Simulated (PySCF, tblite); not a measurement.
# C₁₀H₁₀Fe: changes of charge

What do calculations give for the changes of charge of C₁₀H₁₀Fe?

Programs: tblite 0.8.0 and PySCF 2.14.0, with routines of our own; each step states its level. All values are computed. Atoms count from 0.

## Step 1: The starting structure

21 atoms, charge 0, multiplicity 1; geometry from: start built from the parent or by distance geometry.

## Step 2: Relaxing the molecule with GFN2-xTB

The job: settings as JSON, then the geometry in Å.

```
{"job": {"kind": "relax", "xc": "GFN2-xTB", "basis": "xTB"}, "charge": 0, "multiplicity": 1}
Fe     0.016600    -0.004400    -0.004900
C      1.200700     0.008400     1.615100
C      0.393500     1.147600     1.639000
C     -0.983400     0.732600     1.613700
C     -0.987700    -0.711600     1.646600
C      0.359400    -1.153400     1.628600
C      1.213200     0.006900    -1.648400
C      0.386400     1.163600    -1.631700
C     -0.971900     0.707600    -1.637300
C     -0.990600    -0.713900    -1.630500
C      0.367500    -1.156000    -1.643200
H      2.291700    -0.009700     1.619400
H      0.704000     2.192100     1.631800
H     -1.852700     1.358100     1.603000
H     -1.874300    -1.328600     1.614200
H      0.698000    -2.186000     1.639200
H      2.302800     0.007000    -1.614800
H      0.708200     2.178600    -1.620200
H     -1.863700     1.360400    -1.606600
H     -1.852900    -1.348000    -1.605700
H      0.703100    -2.175000    -1.611000
```

Command:

```bash
OMP_NUM_THREADS=1 python redox_run.py task.json out
```

The driver reads the jobs from task.json and runs them one after another.

Output:

```text
step      E/eV     max force
  0    -804.74580    1.408
  1    -804.82236    0.624
  2    -804.84478    0.325
  3    -804.86658    0.255
  4    -804.87387    0.196
  5    -804.88452    0.214
  6    -804.89957    0.305
  7    -804.92481    0.368
  8    -804.95120    0.360
  9    -804.97057    0.277
 10    -804.98453    0.246
 11    -805.00006    0.285
 12    -805.01565    0.282
 13    -805.02702    0.216
 14    -805.03289    0.208
 15    -805.03582    0.131
 16    -805.03769    0.091
 17    -805.03854    0.052
 18    -805.03891    0.052
 19    -805.03923    0.046
 20    -805.03961    0.056
 21    -805.03989    0.047
 22    -805.04003    0.024
 23    -805.04008    0.018
 24    -805.04013    0.018
 25    -805.04017    0.016
 26    -805.04020    0.012
 27    -805.04022    0.012
 28    -805.04023    0.009
```

Step by step:

```
step  energy from step 0 (eV)  largest force (eV/Å)
   0                   0.0000                1.4083
   1                  -0.0766                0.6235
   2                  -0.0990                0.3253
   3                  -0.1208                0.2550
   4                  -0.1281                0.1958
   5                  -0.1387                0.2143
   6                  -0.1538                0.3050
   7                  -0.1790                0.3676
   8                  -0.2054                0.3600
   9                  -0.2248                0.2767
  10                  -0.2387                0.2461
  11                  -0.2543                0.2853
  12                  -0.2699                0.2817
  13                  -0.2812                0.2162
  14                  -0.2871                0.2079
  15                  -0.2900                0.1309
  16                  -0.2919                0.0909
  17                  -0.2927                0.0521
  18                  -0.2931                0.0523
  19                  -0.2934                0.0457
  20                  -0.2938                0.0556
  21                  -0.2941                0.0468
  22                  -0.2942                0.0237
  23                  -0.2943                0.0180
  24                  -0.2943                0.0179
  25                  -0.2944                0.0162
  26                  -0.2944                0.0122
  27                  -0.2944                0.0122
  28                  -0.2944                0.0093
```

Distances of close pairs at the start and the end, largest changes first:

```
   bond  before (Å)  after (Å)  change (Å)
 Fe0–C1       2.007      2.160      +0.153
 Fe0–C5       2.026      2.159      +0.132
Fe0–C10       2.033      2.159      +0.126
 Fe0–C6       2.033      2.158      +0.125
 Fe0–C8       2.037      2.159      +0.122
 Fe0–C7       2.037      2.158      +0.121
 Fe0–C9       2.040      2.159      +0.119
 Fe0–C3       2.040      2.158      +0.117
```

The next job starts from the end point, and lists it.

## Step 3: Harmonic vibrations with GFN2-xTB

The job: settings as JSON, then the geometry in Å.

```
{"job": {"kind": "ir", "xc": "GFN2-xTB", "basis": "xTB"}, "charge": 0, "multiplicity": 1}
Fe     0.000091     0.003143    -0.000669
C      1.199797    -0.000315     1.795699
C      0.374794     1.147509     1.791872
C     -0.971723     0.717255     1.788665
C     -0.978941    -0.696316     1.790282
C      0.363240    -1.139785     1.794300
C      1.202044     0.000839    -1.793400
C      0.371606     1.144869    -1.793435
C     -0.973077     0.708956    -1.793530
C     -0.973949    -0.704500    -1.793028
C      0.370302    -1.142092    -1.792801
H      2.274565    -0.006060     1.861818
H      0.711901     2.168586     1.851320
H     -1.838019     1.353580     1.847381
H     -1.852091    -1.323496     1.848920
H      0.690758    -2.163600     1.856278
H      2.277153     0.000281    -1.852502
H      0.704432     2.167024    -1.853144
H     -1.842349     1.341363    -1.853561
H     -1.843943    -1.336277    -1.852358
H      0.701303    -2.164882    -1.851823
```

Output:

```text
mode    cm-1     km/mol
  1      12.8      0.00
  2      91.7      0.00
  3      91.9      0.00
  4     135.4      0.00
  5     221.7      0.00
  6     221.8      0.00
  7     310.8      7.37
  8     370.7      9.96
  9     370.9      9.89
 10     520.0      0.00
 11     520.0      0.00
 12     527.7      0.00
 13     527.7      0.00
 14     760.4      6.26
 15     767.3      0.00
 16     771.3      0.00
 17     771.3      0.00
 18     774.5      0.00
 19     774.9      0.00
 20     781.9      0.00
 21     781.9      0.00
 22     789.7     11.71
 23     790.1     11.68
 24     817.6      0.01
 25     817.7      0.01
 26     827.9      0.00
 27     828.1      0.00
 28    1031.4      0.03
 29    1031.6      0.01
 30    1032.8     11.08
 31    1033.0     11.09
 32    1060.2      0.00
 33    1060.4      0.00
 34    1066.4      0.00
 35    1066.5      0.01
 36    1165.2      0.00
 37    1171.6     17.26
 38    1209.6      0.00
 39    1209.8      0.01
 40    1343.6      0.00
 41    1343.6      0.00
 42    1370.9      0.00
 43    1371.0      0.00
 44    1408.7     16.10
 45    1408.9     15.88
 46    1410.2      0.11
 47    1410.4      0.04
 48    3101.1      0.12
 49    3101.7      0.35
 50    3105.6      0.16
 51    3106.1      0.24
 52    3117.9    109.16
 53    3118.5     54.58
 54    3119.2    132.96
 55    3119.5     10.29
 56    3124.2      0.93
 57    3125.5     19.55
ZPE 420.624  H(298)-E 450.432  G(298)-E 332.645 kJ/mol  S 395.06 J/(mol K)
```

The strongest bands and the atoms that carry them (share of the mass-weighted mode):

```
cm⁻¹  km/mol                                   atoms
 790    11.7  H13 16 %, H18 16 %, H15 13 %, H20 12 %
1172    17.3                                        
1409    16.1                       C8 11 %, C10 10 %
1409    15.9                                        
3118   109.2            H12 33 %, H14 28 %, H11 18 %
3118    54.6  H19 31 %, H16 28 %, H18 14 %, H17 13 %
3119   133.0  H13 21 %, H15 19 %, H11 18 %, H20 15 %
3126    19.6            H13 13 %, H14 12 %, H17 11 %
```

## Step 4: Single point (C₁₀H₁₀Fe): HSE06/ma-def2-SVP

Geometry: PBE0-D3(BJ)/def2-SVP.

The job: settings as JSON, then the geometry in Å.

```
{"job": {"kind": "sp", "xc": "HSE06", "basis": "ma-def2-SVP", "grid": 2}, "charge": 0, "multiplicity": 1}
Fe     0.000321     0.001711     0.000374
C      1.211434    -0.000304     1.638148
C      0.376095     1.155187     1.635854
C     -0.980919     0.717968     1.634323
C     -0.984428    -0.707779     1.635260
C      0.370408    -1.151654     1.637345
C      1.212814     0.001082    -1.637397
C      0.374985     1.154611    -1.636754
C     -0.980939     0.714428    -1.636074
C     -0.981281    -0.711200    -1.635850
C      0.374426    -1.152037    -1.636375
H      2.300191    -0.003008     1.619510
H      0.715138     2.189793     1.615236
H     -1.860150     1.359983     1.611914
H     -1.866789    -1.345515     1.613711
H      0.704361    -2.187940     1.618152
H      2.301558     0.000811    -1.617774
H      0.711723     2.189982    -1.616711
H     -1.861608     1.354517    -1.614996
H     -1.862252    -1.350867    -1.614579
H      0.710647    -2.187569    -1.616088
```

Output:

```text
coarse grid: 83976 points
cycle   1  E = -1636.6360025806  dE =  1.391e+01  |g| = 5.835e+00  |ddm| = 3.148e+01
cycle   2  E = -1589.0746511987  dE =  4.756e+01  |g| = 1.340e+01  |ddm| = 3.788e+02
cycle   3  E = -1636.7165006271  dE = -4.764e+01  |g| = 7.002e+00  |ddm| = 3.313e+02
cycle   4  E = -1645.4699811806  dE = -8.753e+00  |g| = 4.866e+00  |ddm| = 5.449e+01
cycle   5  E = -1645.2830864986  dE =  1.869e-01  |g| = 5.054e+00  |ddm| = 6.858e+00
cycle   6  E = -1644.9360059951  dE =  3.471e-01  |g| = 5.195e+00  |ddm| = 7.716e-01
cycle   7  E = -1644.8377999378  dE =  9.821e-02  |g| = 5.198e+00  |ddm| = 1.876e+00
cycle   8  E = -1645.8111739543  dE = -9.734e-01  |g| = 4.734e+00  |ddm| = 4.795e+00
cycle   9  E = -1647.9550482345  dE = -2.144e+00  |g| = 3.398e+00  |ddm| = 5.557e+00
cycle  10  E = -1638.7696956455  dE =  9.185e+00  |g| = 5.641e+00  |ddm| = 5.932e+01
cycle  11  E = -1649.0678066664  dE = -1.030e+01  |g| = 2.116e+00  |ddm| = 6.014e+01
cycle  12  E = -1649.4541651502  dE = -3.864e-01  |g| = 1.420e+00  |ddm| = 3.821e+00
cycle  13  E = -1649.2999986155  dE =  1.542e-01  |g| = 1.750e+00  |ddm| = 2.652e+00
cycle  14  E = -1649.4251508872  dE = -1.252e-01  |g| = 1.490e+00  |ddm| = 8.332e-01
cycle  15  E = -1649.3701652506  dE =  5.499e-02  |g| = 1.602e+00  |ddm| = 7.367e-01
cycle  16  E = -1649.4490258360  dE = -7.886e-02  |g| = 1.436e+00  |ddm| = 8.438e-01
cycle  17  E = -1649.6032116050  dE = -1.542e-01  |g| = 1.001e+00  |ddm| = 9.015e-01
cycle  18  E = -1649.7015425510  dE = -9.833e-02  |g| = 5.999e-01  |ddm| = 8.636e-01
cycle  19  E = -1649.7522950767  dE = -5.075e-02  |g| = 1.084e-01  |ddm| = 1.805e+00
cycle  20  E = -1649.7542566664  dE = -1.962e-03  |g| = 4.426e-02  |ddm| = 4.791e-01
cycle  21  E = -1649.7547523689  dE = -4.957e-04  |g| = 6.317e-03  |ddm| = 1.925e-01
cycle  22  E = -1649.7547591269  dE = -6.758e-06  |g| = 3.039e-03  |ddm| = 4.042e-02
final grid: 179056 points
cycle  23  E = -1649.7547040909  dE =  1.579e-06  |g| = 4.002e-03  |ddm| = 6.181e-02
cycle  24  E = -1649.7546847464  dE =  1.934e-05  |g| = 1.138e-02  |ddm| = 4.793e-02
cycle  25  E = -1649.7546975708  dE = -1.282e-05  |g| = 8.208e-03  |ddm| = 4.577e-02
cycle  26  E = -1649.7547079613  dE = -1.039e-05  |g| = 5.574e-04  |ddm| = 2.330e-02
cycle  27  E = -1649.7547080336  dE = -7.237e-08  |g| = 7.534e-05  |ddm| = 2.610e-03
cycle  28  E = -1649.7547080352  dE = -1.585e-09  |g| = 2.633e-05  |ddm| = 3.135e-04
converged SCF energy = -1649.7547080352
```

It took 3.1 min on 1 thread of Intel Xeon Platinum 8488C, shared host; peak memory 1.3 GiB.

## Step 5: Geometry optimisation with GFN2-xTB

This step treats C₁₀H₁₀Fe+ (doublet).

The job: settings as JSON, then the geometry in Å.

```
{"job": {"kind": "relax", "xc": "GFN2-xTB", "basis": "xTB"}, "charge": 1, "multiplicity": 2}
Fe     0.014200    -0.002200    -0.005700
C      1.192000     0.008200     1.739000
C      0.395200     1.145700     1.720700
C     -0.983000     0.739100     1.635200
C     -0.990300    -0.708800     1.670100
C      0.355800    -1.147800     1.713800
C      1.205100     0.007900    -1.772200
C      0.386100     1.161300    -1.714900
C     -0.972800     0.711000    -1.659800
C     -0.991700    -0.714400    -1.653300
C      0.366700    -1.151100    -1.727000
H      2.284400    -0.012400     1.774600
H      0.713900     2.188700     1.726000
H     -1.849100     1.369500     1.612300
H     -1.876400    -1.327100     1.626300
H      0.697900    -2.180600     1.738500
H      2.296000     0.007700    -1.769900
H      0.713900     2.175500    -1.716700
H     -1.862700     1.367000    -1.617600
H     -1.852200    -1.351500    -1.616700
H      0.708000    -2.169600    -1.707500
```

Output:

```text
step      E/eV     max force
  0    -793.38025    1.558
  1    -793.45609    0.625
  2    -793.47748    0.281
  3    -793.49728    0.256
  4    -793.50433    0.200
  5    -793.51306    0.198
  6    -793.52625    0.268
  7    -793.55172    0.406
  8    -793.58188    0.440
  9    -793.60461    0.420
 10    -793.61976    0.376
 11    -793.63190    0.301
 12    -793.64237    0.271
 13    -793.65085    0.180
 14    -793.65522    0.104
 15    -793.65736    0.091
 16    -793.65914    0.103
 17    -793.66045    0.068
 18    -793.66109    0.055
 19    -793.66141    0.047
 20    -793.66167    0.041
 21    -793.66188    0.036
 22    -793.66199    0.021
 23    -793.66204    0.015
 24    -793.66207    0.018
 25    -793.66212    0.021
 26    -793.66216    0.019
 27    -793.66219    0.013
 28    -793.66222    0.012
 29    -793.66224    0.013
 30    -793.66227    0.011
 31    -793.66228    0.007
```

The steps of the relaxation:

```
step  energy from step 0 (eV)  largest force (eV/Å)
   0                   0.0000                1.5585
   1                  -0.0758                0.6250
   2                  -0.0972                0.2807
   3                  -0.1170                0.2563
   4                  -0.1241                0.2001
   5                  -0.1328                0.1980
   6                  -0.1460                0.2685
   7                  -0.1715                0.4060
   8                  -0.2016                0.4402
   9                  -0.2244                0.4195
  10                  -0.2395                0.3755
  11                  -0.2516                0.3006
  12                  -0.2621                0.2706
  13                  -0.2706                0.1803
  14                  -0.2750                0.1038
  15                  -0.2771                0.0910
  16                  -0.2789                0.1026
  17                  -0.2802                0.0683
  18                  -0.2808                0.0553
  19                  -0.2812                0.0472
  20                  -0.2814                0.0408
  21                  -0.2816                0.0365
  22                  -0.2817                0.0208
  23                  -0.2818                0.0152
  24                  -0.2818                0.0178
  25                  -0.2819                0.0206
  26                  -0.2819                0.0185
  27                  -0.2819                0.0134
  28                  -0.2820                0.0124
  29                  -0.2820                0.0133
  30                  -0.2820                0.0108
  31                  -0.2820                0.0073
```

Distances of close pairs at the start and the end, largest changes first:

```
   bond  before (Å)  after (Å)  change (Å)
 Fe0–C8       2.054      2.183      +0.129
 Fe0–C9       2.058      2.184      +0.126
 Fe0–C3       2.058      2.183      +0.125
 Fe0–C5       2.094      2.202      +0.107
 Fe0–C1       2.105      2.212      +0.107
 Fe0–C4       2.078      2.184      +0.106
Fe0–C10       2.099      2.202      +0.102
 Fe0–C7       2.101      2.200      +0.099
```

The final coordinates are the input of the step that follows.

## Step 6: Infrared spectrum with GFN2-xTB

The job: settings as JSON, then the geometry in Å.

```
{"job": {"kind": "ir", "xc": "GFN2-xTB", "basis": "xTB"}, "charge": 1, "multiplicity": 2}
Fe     0.020968     0.004708    -0.000737
C      1.199009    -0.000423     1.871523
C      0.376454     1.150351     1.844757
C     -0.972507     0.723436     1.805427
C     -0.982756    -0.692334     1.808956
C      0.359651    -1.139050     1.849642
C      1.202076     0.001695    -1.870111
C      0.372108     1.147176    -1.847211
C     -0.973965     0.711415    -1.810567
C     -0.975141    -0.704244    -1.810513
C      0.370146    -1.142275    -1.847395
H      2.270244    -0.008286     1.978530
H      0.713297     2.169060     1.931911
H     -1.838443     1.360747     1.859493
H     -1.857425    -1.317094     1.866353
H      0.682047    -2.162128     1.940500
H      2.273584     0.000954    -1.973065
H      0.702266     2.168081    -1.933315
H     -1.843782     1.342764    -1.868125
H     -1.845701    -1.334633    -1.868112
H      0.698696    -2.163808    -1.932852
```

Output:

```text
mode    cm-1     km/mol
  1       3.8      0.01
  2      65.6      1.22
  3      66.3      1.20
  4     153.1      0.00
  5     214.5      0.08
  6     214.7      0.02
  7     299.9     11.53
  8     300.5     11.43
  9     334.9     13.27
 10     482.4      0.00
 11     483.7      0.00
 12     502.8      0.01
 13     505.5      0.01
 14     766.1      0.00
 15     766.1      0.02
 16     775.3     40.80
 17     780.5      0.38
 18     782.2      0.01
 19     782.4      0.00
 20     807.6      0.03
 21     807.7      0.08
 22     815.7      9.84
 23     815.9      9.65
 24     837.6      0.00
 25     837.9      0.01
 26     839.0      0.02
 27     839.2      0.02
 28    1024.0     18.17
 29    1024.1     17.88
 30    1024.3      1.09
 31    1024.3      1.15
 32    1048.7      0.01
 33    1049.4      0.01
 34    1057.3      0.01
 35    1057.5      0.02
 36    1158.3      0.00
 37    1165.9      0.20
 38    1191.7      0.03
 39    1192.0      0.01
 40    1303.6      0.00
 41    1304.8      0.00
 42    1348.7      0.00
 43    1350.4      0.00
 44    1389.4      0.52
 45    1389.4      0.52
 46    1392.4      0.00
 47    1392.4      0.00
 48    3116.6      0.03
 49    3116.9      0.02
 50    3118.4      0.04
 51    3118.9      0.05
 52    3130.9      0.03
 53    3131.4      0.02
 54    3133.2      0.00
 55    3133.4      0.01
 56    3134.4      0.11
 57    3137.1      2.36
ZPE 418.937  H(298)-E 449.526  G(298)-E 323.075 kJ/mol  S 424.12 J/(mol K)
```

The strongest bands and the atoms that carry them (share of the mass-weighted mode):

```
cm⁻¹  km/mol                                   atoms
 300    11.5                                Fe0 55 %
 300    11.4                                Fe0 55 %
 335    13.3                                Fe0 69 %
 775    40.8            H16 11 %, H20 10 %, H17 10 %
 816     9.8  H12 17 %, H17 15 %, H14 12 %, H19 12 %
 816     9.7  H13 17 %, H18 15 %, H11 15 %, H16 13 %
1024    18.2                      H20 20 %, H18 20 %
1024    17.9            H19 23 %, H16 16 %, H17 13 %
```

## Step 7: Single point (C₁₀H₁₀Fe): HSE06/ma-def2-SVP

Geometry: PBE0-D3(BJ)/def2-SVP, that of another charge or spin state.

The job: settings as JSON, then the geometry in Å.

```
{"job": {"kind": "sp", "xc": "HSE06", "basis": "ma-def2-SVP", "grid": 2}, "charge": 0, "multiplicity": 1}
Fe    -0.002085     0.003936    -0.000460
C      1.202683    -0.000421     1.761993
C      0.377742     1.153263     1.717496
C     -0.980490     0.724463     1.655781
C     -0.987033    -0.704961     1.658772
C      0.366789    -1.146090     1.722546
C      1.204666     0.002106    -1.761241
C      0.374618     1.152274    -1.719956
C     -0.981820     0.717790    -1.658545
C     -0.982312    -0.711674    -1.658558
C      0.373589    -1.147170    -1.720175
H      2.292828    -0.005696     1.774695
H      0.725042     2.186384     1.709415
H     -1.856501     1.371453     1.621180
H     -1.868898    -1.344053     1.625808
H      0.704226    -2.182512     1.717501
H      2.294825     0.001558    -1.772900
H      0.717398     2.186924    -1.713183
H     -1.860585     1.361140    -1.625961
H     -1.861540    -1.354379    -1.625515
H      0.715525    -2.182106    -1.712662
```

Output:

```text
coarse grid: 83976 points
cycle   1  E = -1636.3358418884  dE =  1.411e+01  |g| = 5.713e+00  |ddm| = 2.201e+01
cycle   2  E = -1585.5441540758  dE =  5.079e+01  |g| = 1.334e+01  |ddm| = 3.713e+02
cycle   3  E = -1636.2690255885  dE = -5.072e+01  |g| = 6.973e+00  |ddm| = 3.160e+02
cycle   4  E = -1645.0389977996  dE = -8.770e+00  |g| = 4.984e+00  |ddm| = 5.949e+01
cycle   5  E = -1644.9925672928  dE =  4.643e-02  |g| = 5.090e+00  |ddm| = 7.061e+00
cycle   6  E = -1645.1761001718  dE = -1.835e-01  |g| = 5.019e+00  |ddm| = 5.194e-01
cycle   7  E = -1645.5226827237  dE = -3.466e-01  |g| = 4.855e+00  |ddm| = 1.272e+00
cycle   8  E = -1645.6925698492  dE = -1.699e-01  |g| = 4.678e+00  |ddm| = 3.795e+00
cycle   9  E = -1648.0857818649  dE = -2.393e+00  |g| = 3.232e+00  |ddm| = 5.319e+00
cycle  10  E = -1638.7538994595  dE =  9.332e+00  |g| = 5.522e+00  |ddm| = 2.192e+01
[... 3 cycles left out ...]
cycle  14  E = -1649.3002617981  dE = -1.047e+00  |g| = 1.715e+00  |ddm| = 2.349e+00
cycle  15  E = -1649.3375080683  dE = -3.725e-02  |g| = 1.652e+00  |ddm| = 1.032e+00
cycle  16  E = -1649.4937035742  dE = -1.562e-01  |g| = 1.302e+00  |ddm| = 1.200e+00
cycle  17  E = -1649.4353316437  dE =  5.837e-02  |g| = 1.442e+00  |ddm| = 1.049e+00
cycle  18  E = -1649.7017450395  dE = -2.664e-01  |g| = 5.457e-01  |ddm| = 1.784e+00
cycle  19  E = -1649.7246446607  dE = -2.290e-02  |g| = 4.040e-01  |ddm| = 2.093e+00
cycle  20  E = -1649.7505483947  dE = -2.590e-02  |g| = 5.148e-02  |ddm| = 9.604e-01
cycle  21  E = -1649.7508558501  dE = -3.075e-04  |g| = 2.468e-02  |ddm| = 1.343e-01
cycle  22  E = -1649.7509596977  dE = -1.038e-04  |g| = 3.340e-03  |ddm| = 6.682e-02
cycle  23  E = -1649.7509612436  dE = -1.546e-06  |g| = 1.374e-03  |ddm| = 1.503e-02
final grid: 179056 points
cycle  24  E = -1649.7509698347  dE =  1.374e-06  |g| = 2.947e-03  |ddm| = 4.574e-02
cycle  25  E = -1649.7509501063  dE =  1.973e-05  |g| = 1.128e-02  |ddm| = 3.861e-02
cycle  26  E = -1649.7509677243  dE = -1.762e-05  |g| = 5.017e-03  |ddm| = 3.737e-02
cycle  27  E = -1649.7509719762  dE = -4.252e-06  |g| = 1.283e-04  |ddm| = 1.434e-02
cycle  28  E = -1649.7509719800  dE = -3.813e-09  |g| = 3.592e-05  |ddm| = 4.273e-04
converged SCF energy = -1649.7509719800
```

It took 2.9 min on 1 thread of Intel Xeon Platinum 8488C, shared host; peak memory 1.3 GiB.

(Part 1 of 2 ends here.)
